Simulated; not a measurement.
# Rb3Pd: one candidate structure

Where does Rb3Pd go from the start given, A15 type (Pm-3n, No. 223)?

Program: an electronic-structure code. Level of theory: DFT PBE, scalar-relativistic, plane waves, PAW. These are calculated values, not measurements.

### 1 The structure to begin with

The structure is cubic, space group Pm-3n (No. 223). The conventional cell has a = 7.595 Å, b = 7.595 Å, c = 7.595 Å, α = 90.00°, β = 90.00°, γ = 90.00°. Around Rb (site symmetry -4m2) lie 2 Rb at 3.80 Å and 4 Pd at 4.25 Å. Around Pd (site symmetry m-3) lie 12 Rb at 4.25 Å.

Coordinates:

```cif
data_structure
_symmetry_space_group_name_H-M 'Pm-3n'
_symmetry_Int_Tables_number 223
_cell_length_a 7.5951
_cell_length_b 7.5951
_cell_length_c 7.5951
_cell_angle_alpha 90.000
_cell_angle_beta 90.000
_cell_angle_gamma 90.000
_cell_volume 438.13
loop_
_atom_site_label
_atom_site_type_symbol
_atom_site_symmetry_multiplicity
_atom_site_Wyckoff_symbol
_atom_site_fract_x
_atom_site_fract_y
_atom_site_fract_z
_atom_site_occupancy
Rb1 Rb 6 c 0.00000 0.50000 0.25000 1
Pd1 Pd 2 a 0.00000 0.00000 0.00000 1
```

### 2 Probe: one point at the start

File input.yaml:

```yaml
crystal:
  lattice:
    - [7.5951417165, 0.0, 0.0]
    - [0.0, 7.5951417165, 0.0]
    - [0.0, 0.0, 7.5951417165]
  atoms:
    - { symbol: Rb, position: [0.0, 0.5, 0.25] }
    - { symbol: Rb, position: [0.0, 0.5, 0.75] }
    - { symbol: Rb, position: [0.25, 0.0, 0.5] }
    - { symbol: Rb, position: [0.75, 0.0, 0.5] }
    - { symbol: Rb, position: [0.5, 0.75, 0.0] }
    - { symbol: Rb, position: [0.5, 0.25, 0.0] }
    - { symbol: Pd, position: [0.0, 0.0, 0.0] }
    - { symbol: Pd, position: [0.5, 0.5, 0.5] }
basis:
  ecutwfc: 420
kpoints:
  mp_grid: { grid: [4, 4, 4] }
hamiltonian:
  xc: pbe
scf:
  occupations: { method: gaussian, width: 0.1 }
  lower_state_search: "off"
output:
  forces: true
  stress: true
  eigenvalues: true
```

Launch:

```
> dft run input.yaml --threads 1 --pin off --max-ram 2560MiB --backend cpu --events-out ev --progress --plain --runs-dir out
```

Output, cut to the lines that bear on the results:

```text
[...]
SCF converged after 6 iterations
Free energy (F): -33547.652380 eV
[...]
E sigma→0 (E₀):  -33547.631036 eV
Entropy (-TS):   -0.042688 eV (-5.336 meV/atom)
Fermi energy:    4.013162 eV
[...]
--- Forces (eV/Å), atoms counted from 1 ---
  atom   1  Rb     0.00000000     0.00000000    -0.00000000
  atom   2  Rb     0.00000000     0.00000000     0.00000000
  atom   3  Rb     0.00000000    -0.00000000     0.00000000
  atom   4  Rb     0.00000000     0.00000000     0.00000000
  atom   5  Rb     0.00000000     0.00000000     0.00000000
  atom   6  Rb    -0.00000000    -0.00000000     0.00000000
  atom   7  Pd     0.00000000     0.00000000    -0.00000000
  atom   8  Pd     0.00000000     0.00000000    -0.00000000
[...]
--- Stress (GPa, compression-positive) ---
       -0.839764       0.000000       0.000000
        0.000000      -0.839764       0.000000
        0.000000       0.000000      -0.839764
  P = ⅓ Tr σ = -0.8398 GPa (-8.398 kbar)
--- Band table (eV; the first three rows and the last of 10) ---
[...]
```

Run time: 15 s. Hardware: 1 thread of Intel Xeon Platinum 8259CL at 2.50GHz (Skylake/Cascade Lake), shared host; peak memory 0.68 GiB.

The probe gives pressure -0.8 GPa, largest force 0.00 eV/Å, gap on this mesh none (metal). By this gap the next run takes a mesh of 6×6×6.

(Part 1 of 3 ends here.)
